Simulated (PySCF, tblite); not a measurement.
# C₈H₁₁+: Lewis adducts, part 2 of 4

tblite 0.8.0 and PySCF 2.14.0. Atoms count from 0.

## 10. Geometry optimisation with GFN2-xTB

This step treats C₈H₁₂, `CCC1=CC=CCC1`.

Job settings and geometry (Å):

```
{"job": {"kind": "relax", "xc": "GFN2-xTB", "basis": "xTB"}, "charge": 0, "multiplicity": 1}
C      2.659800    -0.066200    -0.436200
C      1.686600     0.228300     0.712700
C      0.271900     0.119100     0.333400
C     -0.366400     1.207200    -0.389700
C     -1.703300     1.175800    -0.803500
C     -2.484100     0.072400    -0.582100
C     -1.912200    -1.065900     0.125000
C     -0.509400    -0.977400     0.577600
H      3.697500     0.027100    -0.105900
H      2.492900    -1.079900    -0.820300
H      2.482000     0.643500    -1.267400
H      1.878300    -0.494500     1.556600
H      1.875900     1.228100     1.159200
H      0.242800     2.086100    -0.577700
H     -2.111500     2.063300    -1.340900
H     -3.521500     0.031600    -0.882200
H     -2.050500    -1.985000    -0.476600
H     -2.569800    -1.348300     0.995300
H     -0.101700    -1.836900     1.117400
H     -0.871400    -0.606600     1.553000
```

Output:

```text
step      E/eV     max force
  0    -629.52401    8.160
  1    -630.56198    3.445
  2    -630.92263    2.340
  3    -631.23351    1.457
  4    -631.35294    1.111
  5    -631.42526    0.688
  6    -631.47792    0.634
  7    -631.52014    0.516
  8    -631.55862    0.446
  9    -631.58150    0.336
 10    -631.59894    0.312
 11    -631.61427    0.330
 12    -631.62578    0.261
 13    -631.63322    0.203
 14    -631.63781    0.160
 15    -631.64175    0.183
 16    -631.64551    0.143
 17    -631.64809    0.103
 18    -631.64984    0.095
 19    -631.65152    0.103
 20    -631.65355    0.138
 21    -631.65565    0.130
 22    -631.65763    0.108
 23    -631.65962    0.113
 24    -631.66181    0.108
 25    -631.66398    0.110
 26    -631.66576    0.091
 27    -631.66715    0.092
 28    -631.66834    0.079
 29    -631.66943    0.069
 30    -631.67027    0.056
 31    -631.67085    0.060
 32    -631.67137    0.071
 33    -631.67196    0.063
 34    -631.67260    0.055
 35    -631.67324    0.058
 36    -631.67394    0.079
 37    -631.67488    0.101
 38    -631.67628    0.101
 39    -631.67817    0.124
 40    -631.68030    0.139
 41    -631.68248    0.124
 42    -631.68491    0.102
 43    -631.68769    0.108
 44    -631.69028    0.111
 45    -631.69212    0.092
 46    -631.69343    0.088
 47    -631.69444    0.090
 48    -631.69512    0.119
 49    -631.69631    0.073
 50    -631.69755    0.048
 51    -631.69842    0.056
 52    -631.69907    0.055
 53    -631.69981    0.056
 54    -631.70077    0.071
 55    -631.70172    0.073
 56    -631.70237    0.057
 57    -631.70287    0.046
 58    -631.70339    0.046
 59    -631.70402    0.061
 60    -631.70463    0.053
 61    -631.70508    0.043
 62    -631.70540    0.035
 63    -631.70569    0.039
 64    -631.70602    0.047
 65    -631.70641    0.047
 66    -631.70681    0.053
 67    -631.70728    0.052
 68    -631.70795    0.063
 69    -631.70892    0.087
 70    -631.71011    0.083
 71    -631.71130    0.080
 72    -631.71232    0.082
 73    -631.71326    0.070
 74    -631.71427    0.078
 75    -631.71528    0.078
 76    -631.71619    0.067
 77    -631.71710    0.072
 78    -631.71794    0.062
 79    -631.71888    0.057
 80    -631.71952    0.066
 81    -631.72039    0.066
 82    -631.72111    0.062
 83    -631.72169    0.051
 84    -631.72207    0.044
 85    -631.72245    0.048
 86    -631.72288    0.049
 87    -631.72336    0.034
 88    -631.72361    0.031
 89    -631.72376    0.029
 90    -631.72389    0.033
 91    -631.72405    0.031
 92    -631.72422    0.029
 93    -631.72440    0.035
 94    -631.72461    0.035
 95    -631.72493    0.040
 96    -631.72546    0.055
 97    -631.72623    0.068
 98    -631.72713    0.083
 99    -631.72815    0.095
100    -631.72933    0.094
101    -631.73103    0.088
102    -631.73271    0.078
103    -631.73362    0.045
104    -631.73403    0.060
105    -631.73429    0.035
106    -631.73446    0.027
107    -631.73458    0.021
108    -631.73464    0.020
109    -631.73469    0.018
110    -631.73474    0.013
111    -631.73478    0.010
112    -631.73481    0.009
```

Relaxation path: (not every step is listed)

| step | energy from step 0 (eV) | largest force (eV/Å) |
| --- | --- | --- |
| 0 | 0.0000 | 8.1605 |
| 1 | -1.0380 | 3.4455 |
| 2 | -1.3986 | 2.3396 |
| 3 | -1.7095 | 1.4571 |
| 4 | -1.8289 | 1.1109 |
| 5 | -1.9013 | 0.6881 |
| 6 | -1.9539 | 0.6344 |
| 7 | -1.9961 | 0.5163 |
| 8 | -2.0346 | 0.4460 |
| 17 | -2.1241 | 0.1034 |
| 26 | -2.1418 | 0.0909 |
| 35 | -2.1492 | 0.0580 |
| 44 | -2.1663 | 0.1110 |
| 53 | -2.1758 | 0.0564 |
| 62 | -2.1814 | 0.0351 |
| 71 | -2.1873 | 0.0798 |
| 80 | -2.1955 | 0.0658 |
| 89 | -2.1997 | 0.0287 |
| 98 | -2.2031 | 0.0833 |
| 107 | -2.2106 | 0.0208 |
| 108 | -2.2106 | 0.0197 |
| 109 | -2.2107 | 0.0184 |
| 110 | -2.2107 | 0.0135 |
| 111 | -2.2108 | 0.0105 |
| 112 | -2.2108 | 0.0095 |

Distances of close pairs at the start and the end, largest changes first:

| bond | before (Å) | after (Å) | change (Å) |
| --- | --- | --- | --- |
| C2–C7 | 1.368 | 1.507 | +0.138 |
| C2–C3 | 1.454 | 1.335 | -0.119 |
| C6–C7 | 1.477 | 1.528 | +0.051 |
| C3–C4 | 1.400 | 1.450 | +0.050 |
| C5–C6 | 1.457 | 1.500 | +0.044 |
| C4–C5 | 1.370 | 1.331 | -0.039 |
| C6–H17 | 1.127 | 1.091 | -0.035 |
| C4–H14 | 1.115 | 1.080 | -0.035 |

The final coordinates are the input of the step that follows.

## 11. Harmonic vibrations with GFN2-xTB

Job settings and geometry (Å):

```
{"job": {"kind": "ir", "xc": "GFN2-xTB", "basis": "xTB"}, "charge": 0, "multiplicity": 1}
C      2.491252    -0.419739    -0.334149
C      1.690298     0.424021     0.661549
C      0.225457     0.381574     0.346191
C     -0.416171     1.360695    -0.295525
C     -1.833588     1.262311    -0.584884
C     -2.465461     0.094721    -0.487857
C     -1.713935    -1.146556    -0.105890
C     -0.553455    -0.813879     0.830095
H      3.549224    -0.405080    -0.081456
H      2.149579    -1.452434    -0.326921
H      2.369580    -0.026856    -1.340976
H      1.856470     0.040189     1.671803
H      2.048710     1.454743     0.623742
H      0.104764     2.253331    -0.611098
H     -2.350517     2.158649    -0.894831
H     -3.512205    -0.007617    -0.732552
H     -1.328983    -1.611876    -1.022552
H     -2.381159    -1.867864     0.369356
H      0.101672    -1.680068     0.936428
H     -0.945764    -0.576592     1.827272
```

Output:

```text
mode    cm-1     km/mol
  1      73.1      0.01
  2      99.4      0.21
  3     186.1      0.48
  4     202.9      0.34
  5     253.4      0.38
  6     340.2      0.28
  7     429.0      2.55
  8     469.7      0.05
  9     488.3      0.37
 10     546.9      0.07
 11     714.7      9.92
 12     759.4     13.85
 13     789.5      2.27
 14     825.8      6.39
 15     861.4      2.42
 16     905.3      0.19
 17     929.6      3.35
 18     975.5      3.91
 19    1001.5      4.02
 20    1025.2      1.06
 21    1038.3      0.37
 22    1076.1      6.26
 23    1089.1      0.99
 24    1115.3      3.54
 25    1150.6      2.11
 26    1170.5      0.57
 27    1191.1      0.44
 28    1230.7      3.25
 29    1236.5      0.30
 30    1296.5      1.65
 31    1320.2      0.09
 32    1332.2      1.07
 33    1356.1      1.86
 34    1363.4      7.68
 35    1408.3      0.60
 36    1465.9      0.19
 37    1473.3      1.92
 38    1484.4      0.99
 39    1501.0      3.02
 40    1505.3      1.72
 41    1653.7     14.67
 42    1704.4      7.75
 43    2899.0      5.44
 44    2909.6     84.25
 45    2958.0     35.57
 46    2978.2     33.30
 47    2980.2     25.54
 48    2984.3     67.37
 49    3029.4     57.73
 50    3033.2     44.91
 51    3039.7     27.00
 52    3067.3      3.92
 53    3072.8     78.84
 54    3086.1     88.30
ZPE 461.026  H(298)-E 485.060  G(298)-E 376.306 kJ/mol  S 364.76 J/(mol K)
```

Which atoms move in the most intense modes:

| cm⁻¹ | km/mol | atoms |
| --- | --- | --- |
| 2910 | 84.2 | H19 62 %, H16 30 % |
| 2958 | 35.6 | H11 87 % |
| 2978 | 33.3 | H17 66 %, H18 25 % |
| 2984 | 67.4 | H18 65 %, H17 24 % |
| 3029 | 57.7 | H8 77 %, H9 13 % |
| 3033 | 44.9 | H9 63 %, H10 19 % |
| 3073 | 78.8 | H13 51 %, H15 36 % |
| 3086 | 88.3 | H14 47 %, H15 36 % |

## 12. Relaxing the molecule at PBE0-D3(BJ)/def2-SVP

This step treats C₈H₁₂, `CCC1=CC=CCC1`.

Settings changed since step 11:

```diff
@@ -1,2 +1,2 @@
-{"job": {"kind": "ir", "xc": "GFN2-xTB", "basis": "xTB"}, "charge": 0, "multiplicity": 1}
+{"job": {"xc": "PBE0", "basis": "def2-SVP", "d3": "d3bj", "grid": 1, "kind": "geom"}, "charge": 0, "multiplicity": 1}
 C      2.491252    -0.419739    -0.334149
```

Output:

```text
step   0  E = -311.46352790  max force = 0.012818
step   1  E = -311.46576236  max force = 0.002575
step   2  E = -311.46584753  max force = 0.000409
step   3  E = -311.46588443  max force = 0.000537
step   4  E = -311.46589046  max force = 0.000273
optimisation converged
```

It took 53 s on 1 thread of Arm Neoverse V2, shared host; peak memory 0.74 GiB.

Along the way:

| step | energy from step 0 (eV) | largest force component (eV/Å) |
| --- | --- | --- |
| 0 | 0.0000 | 0.6591 |
| 1 | -0.0608 | 0.1324 |
| 2 | -0.0631 | 0.0210 |
| 3 | -0.0641 | 0.0276 |
| 4 | -0.0643 | 0.0140 |

Distances of close pairs at the start and the end, largest changes first:

| bond | before (Å) | after (Å) | change (Å) |
| --- | --- | --- | --- |
| C5–H15 | 1.080 | 1.094 | +0.014 |
| C3–H13 | 1.081 | 1.094 | +0.014 |
| C0–H9 | 1.088 | 1.101 | +0.013 |
| C4–H14 | 1.080 | 1.093 | +0.013 |
| C2–C3 | 1.335 | 1.348 | +0.013 |
| C4–C5 | 1.331 | 1.344 | +0.013 |
| C0–H10 | 1.088 | 1.101 | +0.013 |
| C0–H8 | 1.088 | 1.101 | +0.013 |

The next job starts from the end point, and lists it.

| at the end point | value |
| --- | --- |
| point group (found at 0.08 Å tolerance) | C1 |
| rotational constants (GHz, main isotopes) | 4.067, 1.430, 1.181 |
| dipole moment (D) | 0.65 |

## 13. Single point (C8H12): wB97X-D3(BJ)/ma-def2-SVP

Geometry: PBE0-D3(BJ)/def2-SVP.

Job settings and geometry (Å):

```
{"job": {"kind": "sp", "xc": "wB97X", "basis": "ma-def2-SVP", "d3": "d3bj", "grid": 2}, "charge": 0, "multiplicity": 1}
C      2.541960    -0.484472    -0.234943
C      1.692921     0.451573     0.623706
C      0.229585     0.387178     0.307127
C     -0.441057     1.391819    -0.291825
C     -1.873877     1.294644    -0.556719
C     -2.508097     0.111758    -0.483531
C     -1.732435    -1.131909    -0.157313
C     -0.546313    -0.828768     0.751378
H      3.602993    -0.435533     0.053854
H      2.219902    -1.532605    -0.134130
H      2.464727    -0.215413    -1.299249
H      1.838471     0.194166     1.689353
H      2.048034     1.487286     0.501667
H      0.084361     2.311937    -0.565516
H     -2.417796     2.199143    -0.842556
H     -3.572878     0.032844    -0.720620
H     -1.369624    -1.576399    -1.106600
H     -2.380320    -1.893670     0.302963
H      0.111925    -1.708440     0.825226
H     -0.905702    -0.633834     1.782039
```

Output:

```text
coarse grid: 16128 points
cycle   1  E = -311.9490815056  dE =  1.356e+00  |g| = 2.528e-01  |ddm| = 7.054e+00
cycle   2  E = -311.9710485571  dE = -2.197e-02  |g| = 1.031e-01  |ddm| = 8.806e-01
cycle   3  E = -311.9734649966  dE = -2.416e-03  |g| = 5.446e-02  |ddm| = 4.377e-01
cycle   4  E = -311.9742674017  dE = -8.024e-04  |g| = 1.419e-02  |ddm| = 1.436e-01
cycle   5  E = -311.9743211726  dE = -5.377e-05  |g| = 2.906e-03  |ddm| = 3.346e-02
cycle   6  E = -311.9743263670  dE = -5.194e-06  |g| = 8.200e-04  |ddm| = 1.897e-02
final grid: 154128 points
cycle   7  E = -312.0115464484  dE = -2.149e-05  |g| = 2.430e-03  |ddm| = 8.827e-02
cycle   8  E = -312.0115474735  dE = -1.025e-06  |g| = 1.686e-03  |ddm| = 1.469e-02
cycle   9  E = -312.0115481938  dE = -7.203e-07  |g| = 2.269e-04  |ddm| = 4.039e-03
cycle  10  E = -312.0115482098  dE = -1.601e-08  |g| = 1.581e-04  |ddm| = 1.613e-03
cycle  11  E = -312.0115482171  dE = -7.322e-09  |g| = 2.500e-05  |ddm| = 4.407e-04
converged SCF energy = -312.0115482171
```

Run time: 11 s. Hardware: 1 thread of Arm Neoverse V2, shared host; peak memory 1 GiB.

## 14. Optimising the geometry with GFN2-xTB

This step treats C9H14, `CCC1=CC=CC[C@@H]1C`.

Job settings and geometry (Å):

```
{"job": {"kind": "relax", "xc": "GFN2-xTB", "basis": "xTB"}, "charge": 0, "multiplicity": 1}
C      2.659800    -0.066200    -0.436200
C      1.686600     0.228300     0.712700
C      0.271900     0.119100     0.333400
C     -0.366400     1.207200    -0.389700
C     -1.703300     1.175800    -0.803500
C     -2.484100     0.072400    -0.582100
C     -1.912200    -1.065900     0.125000
C     -0.509400    -0.977400     0.577600
H      3.697500     0.027100    -0.105900
H      2.492900    -1.079900    -0.820300
H      2.482000     0.643500    -1.267400
H      1.878300    -0.494500     1.556600
H      1.875900     1.228100     1.159200
H      0.242800     2.086100    -0.577700
H     -2.111500     2.063300    -1.340900
H     -3.521500     0.031600    -0.882200
H     -2.050500    -1.985000    -0.476600
H     -2.569800    -1.348300     0.995300
H     -0.101700    -1.836900     1.117400
C     -1.011900    -0.459500     1.932400
H     -1.002700     0.670700     2.110600
H     -2.100300    -0.672100     2.214400
H     -0.483500    -0.804400     2.885900
```

Output:

```text
step      E/eV     max force
  0    -714.47871    8.277
  1    -716.17111    4.487
  2    -716.74789    2.211
  3    -717.07395    1.289
  4    -717.21023    1.015
  5    -717.37810    0.788
  6    -717.44961    0.739
  7    -717.53273    0.719
  8    -717.58489    0.431
  9    -717.61393    0.313
 10    -717.63263    0.356
 11    -717.65672    0.497
 12    -717.68465    0.482
 13    -717.71091    0.340
 14    -717.72983    0.305
 15    -717.74263    0.250
 16    -717.75145    0.214
 17    -717.75786    0.178
 18    -717.76239    0.152
 19    -717.76628    0.159
 20    -717.77063    0.194
 21    -717.77513    0.161
 22    -717.77892    0.169
 23    -717.78218    0.160
 24    -717.78571    0.189
 25    -717.79010    0.204
 26    -717.79538    0.185
 27    -717.80076    0.190
 28    -717.80555    0.168
 29    -717.80973    0.152
 30    -717.81338    0.124
 31    -717.81596    0.141
 32    -717.81774    0.115
 33    -717.81945    0.102
 34    -717.82160    0.115
 35    -717.82433    0.120
 36    -717.82745    0.140
 37    -717.83108    0.119
 38    -717.83566    0.160
 39    -717.84127    0.179
 40    -717.84545    0.159
 41    -717.84553    0.467
 42    -717.85190    0.141
 43    -717.85495    0.121
 44    -717.85979    0.136
 45    -717.86281    0.095
 46    -717.86508    0.098
 47    -717.86671    0.084
 48    -717.86832    0.090
 49    -717.87033    0.142
 50    -717.87246    0.137
 51    -717.87417    0.094
 52    -717.87557    0.093
 53    -717.87731    0.103
 54    -717.87897    0.091
 55    -717.88061    0.094
 56    -717.88203    0.089
 57    -717.88332    0.068
 58    -717.88422    0.062
 59    -717.88490    0.044
 60    -717.88550    0.052
 61    -717.88611    0.045
 62    -717.88654    0.040
 63    -717.88677    0.028
 64    -717.88693    0.031
 65    -717.88710    0.035
 66    -717.88728    0.037
 67    -717.88747    0.036
 68    -717.88766    0.034
 69    -717.88787    0.046
 70    -717.88812    0.045
 71    -717.88840    0.042
 72    -717.88872    0.039
 73    -717.88907    0.045
 74    -717.88945    0.047
 75    -717.88981    0.038
 76    -717.89015    0.040
 77    -717.89049    0.038
 78    -717.89084    0.042
 79    -717.89121    0.050
 80    -717.89165    0.056
 81    -717.89227    0.061
 82    -717.89319    0.084
 83    -717.89435    0.080
 84    -717.89548    0.065
 85    -717.89632    0.069
 86    -717.89706    0.068
 87    -717.89802    0.081
 88    -717.89906    0.069
 89    -717.89980    0.058
 90    -717.90020    0.040
 91    -717.90054    0.042
 92    -717.90094    0.042
 93    -717.90157    0.044
 94    -717.90213    0.051
 95    -717.90269    0.054
 96    -717.90324    0.057
 97    -717.90384    0.042
 98    -717.90432    0.045
 99    -717.90467    0.039
100    -717.90495    0.035
101    -717.90516    0.034
102    -717.90534    0.031
103    -717.90550    0.027
104    -717.90567    0.029
105    -717.90585    0.027
106    -717.90601    0.028
107    -717.90618    0.026
108    -717.90637    0.038
109    -717.90665    0.048
110    -717.90707    0.050
111    -717.90773    0.058
112    -717.90863    0.065
113    -717.90962    0.091
114    -717.91047    0.070
115    -717.91110    0.058
116    -717.91160    0.051
117    -717.91210    0.065
118    -717.91267    0.041
119    -717.91326    0.033
120    -717.91353    0.031
121    -717.91378    0.032
122    -717.91396    0.029
123    -717.91410    0.025
124    -717.91421    0.020
125    -717.91429    0.017
126    -717.91436    0.018
127    -717.91442    0.017
128    -717.91448    0.016
129    -717.91454    0.017
130    -717.91460    0.013
131    -717.91465    0.012
132    -717.91469    0.011
133    -717.91472    0.011
134    -717.91475    0.012
135    -717.91479    0.012
136    -717.91482    0.013
137    -717.91485    0.014
138    -717.91489    0.013
139    -717.91496    0.017
140    -717.91504    0.020
141    -717.91512    0.019
142    -717.91519    0.017
143    -717.91525    0.015
144    -717.91530    0.012
145    -717.91534    0.014
146    -717.91536    0.012
147    -717.91538    0.008
```

The steps of the relaxation: (not every step is listed)

| step | energy from step 0 (eV) | largest force (eV/Å) |
| --- | --- | --- |
| 0 | 0.0000 | 8.2773 |
| 1 | -1.6924 | 4.4872 |
| 2 | -2.2692 | 2.2112 |
| 3 | -2.5952 | 1.2886 |
| 4 | -2.7315 | 1.0151 |
| 5 | -2.8994 | 0.7884 |
| 6 | -2.9709 | 0.7386 |
| 7 | -3.0540 | 0.7187 |
| 8 | -3.1062 | 0.4310 |
| 21 | -3.2964 | 0.1610 |
| 34 | -3.3429 | 0.1148 |
| 47 | -3.3880 | 0.0837 |
| 60 | -3.4068 | 0.0517 |
| 73 | -3.4104 | 0.0451 |
| 86 | -3.4184 | 0.0684 |
| 99 | -3.4260 | 0.0393 |
| 112 | -3.4299 | 0.0645 |
| 125 | -3.4356 | 0.0173 |
| 138 | -3.4362 | 0.0135 |
| 142 | -3.4365 | 0.0174 |
| 143 | -3.4365 | 0.0146 |
| 144 | -3.4366 | 0.0117 |
| 145 | -3.4366 | 0.0141 |
| 146 | -3.4366 | 0.0124 |
| 147 | -3.4367 | 0.0079 |

Distances of close pairs at the start and the end, largest changes first:

| bond | before (Å) | after (Å) | change (Å) |
| --- | --- | --- | --- |
| C2–C7 | 1.368 | 1.511 | +0.142 |
| C2–C3 | 1.454 | 1.335 | -0.119 |
| C19–H20 | 1.144 | 1.087 | -0.057 |
| C19–H21 | 1.144 | 1.088 | -0.056 |
| C19–H22 | 1.143 | 1.088 | -0.056 |
| C6–C7 | 1.477 | 1.531 | +0.055 |
| C3–C4 | 1.400 | 1.449 | +0.049 |
| C5–C6 | 1.457 | 1.499 | +0.042 |

The end geometry stands in the next job.

[end of part 2 of 4]
